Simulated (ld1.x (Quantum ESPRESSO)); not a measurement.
# Astatine: generating and testing a TM potential, part 2 of 2

Task: generate the file, and judge it by its errors in other configurations, its logarithmic derivatives, its ghosts and its cutoff.

ld1.x (Quantum ESPRESSO) 7.5; PBEsol, scalar-relativistic. Step numbers count through all parts.

### 3 Testing the new file in other configurations

Contents of At.test.in:

```
 &input
   title='At', zed=85., rel=1, dft='PBESOL', iswitch=2,
   config='[Xe] 4f14 5d10 6s1.5 6p5.5'
 /
 &test
   file_pseudo='At.UPF', nconf=8,
   configts(1)='5d10 6s1.5 6p5.5',
   configts(2)='5d10 6s2 6p5',
   configts(3)='5d10 6s2 6p4',
   configts(4)='5d10 6s2 6p3',
   configts(5)='5d9 6s2 6p6',
   configts(6)='5d10 6s1 6p6',
   configts(7)='5d10 6s2 6p4.5',
   configts(8)='5d10 6s2 6p2'
 /
```

Run with:

```sh
ld1.x < At.test.in > At.test.out
```

At.test.out, the pseudopotential blocks, each with the warnings that came before it:

```text
     Warning: convergence not achieved
     ---------------------- Testing the pseudopotential ----------------------

     At
     scalar relativistic calculation

     atomic number is 85.00   valence charge is 17.00
     dft =PBESOL   lsd =0 sic =0 latt =0  beta=0.20 tr2=1.0E-14
     mesh =1285 r(mesh) = 100.21809 xmin = -7.00 dx = 0.01250

     n l     nl             e AE (Ry)        e PS (Ry)    De AE-PS (Ry)
     3 2     5D   1(10.00)       -2.96779       -2.96782        0.00003
     1 0     6S   1( 1.50)       -1.46374       -1.46375        0.00001
     2 1     6P   1( 5.50)       -0.51504       -0.51504        0.00000

     eps = 5.9E-11  iter =201

     Etot =  -45723.514775 Ry,  -22861.757388 Ha, -622100.110536 eV
     Etotps =  -189.891187 Ry,     -94.945593 Ha,   -2583.601214 eV

     Ekin =      96.853209 Ry,      48.426605 Ha,    1317.755041 eV
     Encl =    -404.246848 Ry,    -202.123424 Ha,   -5500.058557 eV
     Ehrt =     161.013817 Ry,      80.506909 Ha,    2190.704586 eV
     Ecxc =     -18.917147 Ry,      -9.458574 Ha,    -257.380903 eV
     Epseu=     -24.594218 Ry,     -12.297109 Ha,    -334.621381 eV

     ---------------------- End of pseudopotential test ----------------------

     Warning: convergence not achieved
     ---------------------- Testing the pseudopotential ----------------------

     At
     scalar relativistic calculation

     atomic number is 85.00   valence charge is 17.00
     dft =PBESOL   lsd =0 sic =0 latt =0  beta=0.20 tr2=1.0E-14
     mesh =1285 r(mesh) = 100.21809 xmin = -7.00 dx = 0.01250

     n l     nl             e AE (Ry)        e PS (Ry)    De AE-PS (Ry)
     3 2     5D   1(10.00)       -2.91043       -2.91065        0.00021
     1 0     6S   1( 2.00)       -1.42844       -1.42907        0.00063
     2 1     6P   1( 5.00)       -0.49190       -0.49243        0.00053

     eps = 2.3E-10  iter =201

     Etot =  -45723.986014 Ry,  -22861.993007 Ha, -622106.522073 eV
     Etotps =  -190.362546 Ry,     -95.181273 Ha,   -2590.014378 eV
     dEtot_ae =      -0.471239 Ry
     dEtot_ps =      -0.471359 Ry,   Delta E=       0.000120 Ry

     Ekin =      96.509171 Ry,      48.254586 Ha,    1313.074165 eV
     Encl =    -405.315616 Ry,    -202.657808 Ha,   -5514.599886 eV
     Ehrt =     161.789187 Ry,      80.894594 Ha,    2201.254035 eV
     Ecxc =     -18.992324 Ry,      -9.496162 Ha,    -258.403735 eV
     Epseu=     -24.352964 Ry,     -12.176482 Ha,    -331.338957 eV

     ---------------------- End of pseudopotential test ----------------------

     Warning: convergence not achieved
     ---------------------- Testing the pseudopotential ----------------------

     At
     scalar relativistic calculation

     atomic number is 85.00   valence charge is 17.00
     dft =PBESOL   lsd =0 sic =0 latt =0  beta=0.20 tr2=1.0E-14
     mesh =1285 r(mesh) = 100.21809 xmin = -7.00 dx = 0.01250

     n l     nl             e AE (Ry)        e PS (Ry)    De AE-PS (Ry)
     3 2     5D   1(10.00)       -3.56986       -3.56260       -0.00727  !
     1 0     6S   1( 2.00)       -2.05400       -2.05243       -0.00157
     2 1     6P   1( 4.00)       -1.06659       -1.06616       -0.00043

     eps = 1.8E-11  iter =201

     Etot =  -45723.212856 Ry,  -22861.606428 Ha, -622096.002716 eV
     Etotps =  -189.588890 Ry,     -94.794445 Ha,   -2579.488258 eV
     dEtot_ae =       0.301919 Ry
     dEtot_ps =       0.302297 Ry,   Delta E=      -0.000377 Ry

     Ekin =      96.255339 Ry,      48.127670 Ha,    1309.620609 eV
     Encl =    -394.231917 Ry,    -197.115959 Ha,   -5363.798485 eV
     Ehrt =     151.275969 Ry,      75.637984 Ha,    2058.214407 eV
     Ecxc =     -18.451247 Ry,      -9.225624 Ha,    -251.042006 eV
     Epseu=     -24.437034 Ry,     -12.218517 Ha,    -332.482783 eV

     ---------------------- End of pseudopotential test ----------------------

     Warning: convergence not achieved
     ---------------------- Testing the pseudopotential ----------------------

     At
     scalar relativistic calculation

     atomic number is 85.00   valence charge is 17.00
     dft =PBESOL   lsd =0 sic =0 latt =0  beta=0.20 tr2=1.0E-14
     mesh =1285 r(mesh) = 100.21809 xmin = -7.00 dx = 0.01250

     n l     nl             e AE (Ry)        e PS (Ry)    De AE-PS (Ry)
     3 2     5D   1(10.00)       -4.31064       -4.29311       -0.01753  !
     1 0     6S   1( 2.00)       -2.74430       -2.73949       -0.00481
     2 1     6P   1( 3.00)       -1.70040       -1.69860       -0.00180

     eps = 2.5E-10  iter =201

     Etot =  -45721.834306 Ry,  -22860.917153 Ha, -622077.246594 eV
     Etotps =  -188.210762 Ry,     -94.105381 Ha,   -2560.737874 eV
     dEtot_ae =       1.680469 Ry
     dEtot_ps =       1.680424 Ry,   Delta E=       0.000044 Ry

     Ekin =      95.911516 Ry,      47.955758 Ha,    1304.942655 eV
     Encl =    -381.784839 Ry,    -190.892420 Ha,   -5194.447360 eV
     Ehrt =     140.193681 Ry,      70.096841 Ha,    1907.432207 eV
     Ecxc =     -17.840362 Ry,      -8.920181 Ha,    -242.730495 eV
     Epseu=     -24.690758 Ry,     -12.345379 Ha,    -335.934881 eV

     ---------------------- End of pseudopotential test ----------------------

     Warning: convergence not achieved
     ---------------------- Testing the pseudopotential ----------------------

     At
     scalar relativistic calculation

     atomic number is 85.00   valence charge is 17.00
     dft =PBESOL   lsd =0 sic =0 latt =0  beta=0.20 tr2=1.0E-14
     mesh =1285 r(mesh) = 100.21809 xmin = -7.00 dx = 0.01250

     n l     nl             e AE (Ry)        e PS (Ry)    De AE-PS (Ry)
     3 2     5D   1( 9.00)       -3.24844       -3.24620       -0.00224
     1 0     6S   1( 2.00)       -1.56703       -1.55590       -0.01113  !
     2 1     6P   1( 6.00)       -0.56314       -0.55632       -0.00682  !

     eps = 2.6E-10  iter =201

     Etot =  -45721.435196 Ry,  -22860.717598 Ha, -622071.816418 eV
     Etotps =  -187.805458 Ry,     -93.902729 Ha,   -2555.223423 eV
     dEtot_ae =       2.079579 Ry
     dEtot_ps =       2.085729 Ry,   Delta E=      -0.006150 Ry

     Ekin =      91.116543 Ry,      45.558271 Ha,    1239.703722 eV
     Encl =    -397.971516 Ry,    -198.985758 Ha,   -5414.678314 eV
     Ehrt =     157.843406 Ry,      78.921703 Ha,    2147.568942 eV
     Ecxc =     -18.509389 Ry,      -9.254695 Ha,    -251.833070 eV
     Epseu=     -20.284501 Ry,     -10.142251 Ha,    -275.984701 eV

     ---------------------- End of pseudopotential test ----------------------

     Warning: convergence not achieved
     ---------------------- Testing the pseudopotential ----------------------

     At
     scalar relativistic calculation

     atomic number is 85.00   valence charge is 17.00
     dft =PBESOL   lsd =0 sic =0 latt =0  beta=0.20 tr2=1.0E-14
     mesh =1285 r(mesh) = 100.21809 xmin = -7.00 dx = 0.01250

     n l     nl             e AE (Ry)        e PS (Ry)    De AE-PS (Ry)
     3 2     5D   1(10.00)       -3.02396       -3.02297       -0.00099
     1 0     6S   1( 1.00)       -1.49801       -1.49709       -0.00092
     2 1     6P   1( 6.00)       -0.53752       -0.53689       -0.00064

     eps = 5.9E-12  iter =201

     Etot =  -45723.037546 Ry,  -22861.518773 Ha, -622093.617496 eV
     Etotps =  -189.413938 Ry,     -94.706969 Ha,   -2577.107915 eV
     dEtot_ae =       0.477230 Ry
     dEtot_ps =       0.477249 Ry,   Delta E=      -0.000019 Ry

     Ekin =      97.189496 Ry,      48.594748 Ha,    1322.330462 eV
     Encl =    -403.217033 Ry,    -201.608516 Ha,   -5486.047212 eV
     Ehrt =     160.271997 Ry,      80.135999 Ha,    2180.611614 eV
     Ecxc =     -18.846135 Ry,      -9.423068 Ha,    -256.414731 eV
     Epseu=     -24.812264 Ry,     -12.406132 Ha,    -337.588048 eV

     ---------------------- End of pseudopotential test ----------------------

     Warning: convergence not achieved
     ---------------------- Testing the pseudopotential ----------------------

     At
     scalar relativistic calculation

     atomic number is 85.00   valence charge is 17.00
     dft =PBESOL   lsd =0 sic =0 latt =0  beta=0.20 tr2=1.0E-14
     mesh =1285 r(mesh) = 100.21809 xmin = -7.00 dx = 0.01250

     n l     nl             e AE (Ry)        e PS (Ry)    De AE-PS (Ry)
     3 2     5D   1(10.00)       -3.22859       -3.22549       -0.00310
     1 0     6S   1( 2.00)       -1.73180       -1.73149       -0.00031
     2 1     6P   1( 4.50)       -0.77069       -0.77084        0.00014

     eps = 2.3E-11  iter =201

     Etot =  -45723.671297 Ry,  -22861.835649 Ha, -622102.240130 eV
     Etotps =  -190.047494 Ry,     -95.023747 Ha,   -2585.727883 eV
     dEtot_ae =      -0.156522 Ry
     dEtot_ps =      -0.156307 Ry,   Delta E=      -0.000215 Ry

     Ekin =      96.395666 Ry,      48.197833 Ha,    1311.529852 eV
     Encl =    -399.965696 Ry,    -199.982848 Ha,   -5441.810524 eV
     Ehrt =     156.632240 Ry,      78.316120 Ha,    2131.090197 eV
     Ecxc =     -18.732456 Ry,      -9.366228 Ha,    -254.868050 eV
     Epseu=     -24.377248 Ry,     -12.188624 Ha,    -331.669358 eV

     ---------------------- End of pseudopotential test ----------------------

     Warning: convergence not achieved
     ---------------------- Testing the pseudopotential ----------------------

     At
     scalar relativistic calculation

     atomic number is 85.00   valence charge is 17.00
     dft =PBESOL   lsd =0 sic =0 latt =0  beta=0.20 tr2=1.0E-14
     mesh =1285 r(mesh) = 100.21809 xmin = -7.00 dx = 0.01250

     n l     nl             e AE (Ry)        e PS (Ry)    De AE-PS (Ry)
     3 2     5D   1(10.00)       -5.11692       -5.08839       -0.02852  !
     1 0     6S   1( 2.00)       -3.48403       -3.47580       -0.00823  !
     2 1     6P   1( 2.00)       -2.37958       -2.37719       -0.00239

     eps = 4.8E-10  iter =201

     Etot =  -45719.798698 Ry,  -22859.899349 Ha, -622049.550731 eV
     Etotps =  -186.176346 Ry,     -93.088173 Ha,   -2533.058235 eV
     dEtot_ae =       3.716077 Ry
     dEtot_ps =       3.714840 Ry,   Delta E=       0.001237 Ry

     Ekin =      95.514636 Ry,      47.757318 Ha,    1299.542821 eV
     Encl =    -368.193703 Ry,    -184.096852 Ha,   -5009.530538 eV
     Ehrt =     128.865369 Ry,      64.432684 Ha,    1753.302660 eV
     Ecxc =     -17.182889 Ry,      -8.591444 Ha,    -233.785110 eV
     Epseu=     -25.179759 Ry,     -12.589879 Ha,    -342.588068 eV

     ---------------------- End of pseudopotential test ----------------------
```

The tests as a table, with energies relative to 5d10 6s1.5 6p5.5. A star marks tests that logged a warning.

| valence configuration | charge | ΔE all-electron (eV) | error AE − PS (meV) |
| --- | --- | --- | --- |
| 5d10 6s2 6p5 * | 0 | -6.412 | +1.6 |
| 5d10 6s2 6p4 * | +1 | 4.108 | -5.1 |
| 5d10 6s2 6p3 * | +2 | 22.864 | +0.6 |
| 5d9 6s2 6p6 * | 0 | 28.294 | -84 |
| 5d10 6s1 6p6 * | 0 | 6.493 | -0.3 |
| 5d10 6s2 6p4.5 * | +0.5 | -2.130 | -2.9 |
| 5d10 6s2 6p2 * | +3 | 50.560 | +17 |

### 4 Does it scatter like the atom?

Taken from the files of the generation run. The phase is arctan(r·u′/u) with u = r·R, unwrapped, with energies in Ry. A pole is an energy at which the radial function vanishes at the test radius. The pseudo phase is shifted by a multiple of π to meet the all-electron one at the reference energy. Levels narrower than the energy grid can be missing from the poles. n/a: a narrow level or a reset projector energy made the automatic matching unsafe. The last column is the largest difference on the grid between −1 and +1 Ry.

```tsv
channel	radius (bohr)	reference (Ry)	poles AE	poles PS	window around the reference with phases within 0.05 rad (Ry)	largest difference near zero (rad)
s	2.59	-1.46	-0.59	-0.58	n/a	n/a
p	2.59	-0.52	1.26	0.81, 2.00	below 0.7	0.132
d	2.59	-2.97	-2.91, 4.09	-2.91, 4.24	below 0.8	0.065
```

Phases (rad) along the scan:

```csv
E (Ry),p AE,p PS,s AE,s PS
-5.00,1.376,1.374,1.360,4.501
-4.48,1.361,1.359,1.340,4.479
-3.96,1.342,1.340,1.311,4.447
-3.44,1.317,1.314,1.267,1.291
-2.92,1.281,1.278,1.188,1.195
-2.40,1.227,1.223,0.993,0.999
-1.88,1.130,1.125,0.065,0.070
-1.36,0.912,0.905,-1.243,-1.243
-0.84,0.192,0.185,-1.512,-1.511
-0.32,-0.961,-0.963,-1.617,-1.616
0.20,-1.344,-1.359,-1.684,-1.683
0.72,-1.489,-1.540,-1.742,-1.741
1.24,-1.568,-3.921,-1.807,-1.806
1.76,-1.625,-4.675,-1.896,-1.895
2.28,-1.673,-4.746,-2.046,-2.051
2.80,-1.722,-4.794,-2.381,-2.414
3.32,-1.781,-4.839,-3.218,-3.333
3.84,-1.865,-4.891,-4.019,-4.096
4.36,-2.013,-4.960,-4.332,-4.377
4.88,-2.359,-5.072,-4.472,-4.504
```

### 5 Plane-wave convergence, by spherical Bessel functions

A separate test, outside the generator: the pseudo-atom's Hamiltonian at the reference potential is diagonalised in spherical Bessel functions j_l(qr) that vanish at 20 bohr, with q² up to the cutoff.

All-electron valence levels (Ry): 6s -1.4637, 6p -0.5150, 5d -2.9678. The lowest levels of each channel (Ry) by cutoff; the last column sums, over occupied levels, occupation times the distance from the level at 400 Ry. A positive value at high cutoff is not a bound level.

```csv
cutoff (Ry),s #1,s #2,p #1,d #1,f #1,Σ f·Δε (mRy)
8,-1.4046,-0.0651,-0.5021,-0.4363,0.1146,25474.8
18,-2.2372,-1.4257,-0.5145,-1.7691,0.1146,12047.7
35,-3.5172,-1.4620,-0.5150,-2.7989,0.1146,1691.9
55,-3.5648,-1.4631,-0.5150,-2.9645,0.1146,34.0
70,-3.5650,-1.4636,-0.5150,-2.9672,0.1146,6.5
90,-3.5652,-1.4636,-0.5150,-2.9675,0.1146,3.5
110,-3.5654,-1.4637,-0.5150,-2.9678,0.1146,0.6
140,-3.5655,-1.4637,-0.5150,-2.9678,0.1146,0.0
400,-3.5655,-1.4637,-0.5150,-2.9678,0.1146,0.0
```

The sum stays within 10 mRy from 70 Ry and within 1 mRy from 110 Ry. The sum leaves out empty levels, which can need more. Ghost test: ghost state, bound below the all-electron valence or empty levels of the same l: s at -48.5 eV.

### 6 Results

What follows sums up all 2 parts.

```
                                                quantity                                                     value
               cutoffs for 10 and 1 mRy, occupied levels                                          70 Ry and 110 Ry
                                            bound ghosts                                            s at -48.51 eV
                            largest test error (AE − PS)  -84 meV, for 5d9 6s2 6p6 (one of 8 tests with a warning)
largest phase difference near zero energy, channels read                                                 0.132 rad
```

**Reading.** It has a bound ghost (s), a state that the atom doesn't have, and that rules the file out. By total energies transferability is fair: the largest error is 84 meV on 28.3 eV, for 5d9 6s2 6p6. By its cutoff, 70 Ry for the looser tolerance, it is of middling hardness. The slowest occupied level is 5d: taken alone it needs 70 Ry to come within 1 mRy, against 50 Ry for 6s. Near zero energy the largest phase difference among the channels read is 0.13 rad, in the p channel. The pseudo curves have a pole with no partner nearby in the atom's: p at 0.81 Ry. At positive energy that is a spurious or a displaced resonance. All of this concerns the isolated atom, not yet a solid.

Cost: the run behind this needed 3.4 s of wall time on one thread (processor not recorded).
